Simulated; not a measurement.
# Al3GaN4 (superlattice of 2 GaN and 6 AlN bilayers): relaxing cell and atoms and single point, part 2 of 2

The task, for Al3GaN4 (superlattice of 2 GaN and 6 AlN bilayers): 3 runs in a chain (relaxing cell and atoms and single point).

DFT PBE, scalar-relativistic, plane waves, PAW, and further levels as typed in the inputs.

## 3. Single point

It takes the final geometry of step 2.

File input.yaml:

```yaml
crystal:
  lattice:
    - [3.1298, 0.0, 0.0]
    - [-1.5649, 2.7104863088, 0.0]
    - [0.0, 0.0, 20.3835162621]
  atoms:
    - { symbol: Al, position: [0.3333333333, 0.6666666667, 0.258327855] }
    - { symbol: Al, position: [0.6666666667, 0.3333333333, 0.3816009493] }
    - { symbol: Al, position: [0.3333333333, 0.6666666667, 0.5048036102] }
    - { symbol: Al, position: [0.6666666667, 0.3333333333, 0.6280078137] }
    - { symbol: Al, position: [0.3333333333, 0.6666666667, 0.7512168487] }
    - { symbol: Al, position: [0.6666666667, 0.3333333333, 0.8743166579] }
    - { symbol: Ga, position: [0.3333333333, 0.6666666667, 0.0015954937] }
    - { symbol: Ga, position: [0.6666666667, 0.3333333333, 0.1318643587] }
    - { symbol: "N", position: [0.3333333333, 0.6666666667, 0.0986160957] }
    - { symbol: "N", position: [0.6666666667, 0.3333333333, 0.2293046648] }
    - { symbol: "N", position: [0.3333333333, 0.6666666667, 0.3520765732] }
    - { symbol: "N", position: [0.6666666667, 0.3333333333, 0.4752859782] }
    - { symbol: "N", position: [0.3333333333, 0.6666666667, 0.5984873047] }
    - { symbol: "N", position: [0.6666666667, 0.3333333333, 0.7216897452] }
    - { symbol: "N", position: [0.3333333333, 0.6666666667, 0.8449032357] }
    - { symbol: "N", position: [0.6666666667, 0.3333333333, 0.9679823153] }
scf:
  occupations: { method: fixed }
  n_extra_bands: 4
output:
  eigenvalues: true
hamiltonian:
  xc: pbe
  pseudopotentials: { kind: paw, paw: { folder: soft_1 } }
kpoints:
  mp_grid: { grid: [8, 8, 2] }
```

The run is started by

```bash
$ dft run input.yaml --threads 8 --pin off --max-ram 24576MiB --backend cpu --events-out ev --progress --plain --runs-dir out
```

Output, shortened:

```text
Warning: RAYON_NUM_THREADS=8 ignored (pool sized by the plan → 8); use --threads N
scf.n_extra_bands = 4 over 42 filled bands (N_el = 84.0): the run solves 46 bands
[...]
Pseudopotentials: kind: paw
Pseudopotential: Al, paw, valence charge 3, recommended cutoff 420 eV (normal), <dir>
Pseudopotential: Ga, paw, valence charge 13, recommended cutoff 420 eV (normal), <dir>
Pseudopotential: N, paw, valence charge 5, recommended cutoff 420 eV (normal), <dir>
Functional definition: PBE
[...]
Crystal: 16 atoms, lattice volume = 172.919 Å³
Basis set: ecut = 420 eV, 3345 PW (Γ)
Bands: 46, of which v1, the nominal top of the filled ones, is band 42 counted from 1 (41 counted from 0)
Symmetry: 6 space group operations
Space group: P3m1 (ITA 156), of the structure as read, at distance tolerance 5.6e-5 Å
k-points: 20 of 128 (time reversal used)
[...]
SCF iter   1: F=—  HF=-13890.976330 eV  |F-HF|=—  |Δ(HF+E_count)|=         —  Δρ=1.32e-1  dr2=3.28e1  ethr=3.10e-3  ⟨swp⟩=5.0  Hψ=3342  notcnv=0  defer=22
[...]
SCF iter  10: F=-13881.290401 eV  HF=-13881.290401 eV  |F-HF|=7.68e-8  |Δ(HF+E_count)|=   3.03e-7  Δρ=7.75e-6  dr2=9.34e-8  ethr=1.19e-10  ⟨swp⟩=8.2  Hψ=3714  notcnv=0
[...]
SCF converged after 10 iterations
Free energy (F): -13881.290401 eV
[...]
E sigma→0 (E₀):  -13881.290401 eV
Fermi energy:    8.072582 eV
[...]
--- Band table (eV; the first three rows and the last of 20) ---
[...]
```

Run time: 1.2 s. Hardware: 8 threads of Intel Xeon 6975P-C (Granite Rapids), shared host; peak memory 0.69 GiB.

## 4. Single point: HSE06, mesh 6×6×2

It takes the final geometry of step 2.

Changes to input.yaml since step 3:

```diff
@@ -28,5 +28,5 @@
 hamiltonian:
-  xc: pbe
+  xc: hse06
   pseudopotentials: { kind: paw, paw: { folder: soft_1 } }
 kpoints:
-  mp_grid: { grid: [8, 8, 2] }
+  mp_grid: { grid: [6, 6, 2] }
```

The run is started by

```bash
$ dft run input.yaml --threads 8 --pin off --max-ram 24576MiB --backend cpu --events-out ev --progress --plain --runs-dir out
```

Output, shortened:

```text
Warning: RAYON_NUM_THREADS=8 ignored (pool sized by the plan → 8); use --threads N
scf.n_extra_bands = 4 over 42 filled bands (N_el = 84.0): the run solves 46 bands
[...]
[... 4 set-up lines as earlier in the session ...]
Functional definition: HSE06
[...]
davidson cushion auto → on  (no smearing: the cushion is to keep the highest requested band from converging to the state above it; pin scf.eigensolver.cushion to override)
Crystal: 16 atoms, lattice volume = 172.919 Å³
Basis set: ecut = 420 eV, 3345 PW (Γ)
Bands: 46, of which v1, the nominal top of the filled ones, is band 42 counted from 1 (41 counted from 0)
[... 1 set-up line as earlier in the session ...]
[...]
Frozen-core exchange: fock
[...]
SCF iter   4: F=-13885.005453 eV  HF=-13885.005453 eV  |F-HF|=4.70e-8  |Δ(HF+E_count)|=   1.10e-7  Δρ=4.40e-6  dr2=5.58e-8  ethr=5.61e-10  ⟨swp⟩=3.9  Hψ=1749  notcnv=0
[...]
hybrid outer 2: dexx = +2.740e-6 eV, tail = 1.84e-7 eV, Δε = 2.87e-3 eV (about 1.16e-4 eV left of the loop's levels)
the search or the solves at the SCF's close seem to have found levels that the self-consistency loop had missed (the run counts 1). By its estimate they hold under 1e-12 electrons; where the run keeps them, the occupations were computed again with them
hybrid SCF converged: 2 outer / 11 inner (+7 warm-up), last move |dexx| = 2.74e-6 eV, tail = 1.84e-7 eV
Stability not checked: this state was not tested for a lower state beside it, because the functional holds exact exchange (a hybrid, or Hartree-Fock), whose exchange loop this test does not read (fock_operator; see scf.lower_state_search)
Free energy (F): -13885.005452 eV
Frozen-core exchange: fock
[...]
E sigma→0 (E₀):  -13885.005452 eV
Fermi energy:    7.213783 eV
[...]
--- Band table (eV; the first three rows and the last of 14) ---
[...]
```

Wall time 16 s (8 threads of Intel Xeon 6975P-C (Granite Rapids), shared host); peak memory 4 GiB.

## 5. Summary of results

The summary covers parts 1 to 2.

```
step  level  k mesh  volume (Å³/atom)  pressure (GPa)  energy above the lowest (meV/atom)  gap on the mesh (eV)   time
   2    PBE   8×8×2             10.81             2.0                                 0.0                  2.86   10 s
   3    PBE   8×8×2             10.81             n/a                                 0.0                  2.86  1.2 s
   4  HSE06   6×6×2             10.81             n/a                                 n/a                  4.15   16 s
```

Energies compare only among runs of one formula, size, charge, level and basis; each such set counts from its lowest member.

| quantity | value |
| --- | --- |
| relaxed cell, step 2 | a = 3.130 Å, b = 3.130 Å, c = 20.384 Å, α = 90.00°, β = 90.00°, γ = 120.00° |

In words: The rows set the runs side by side; convergence of the settings was not tested in this session.
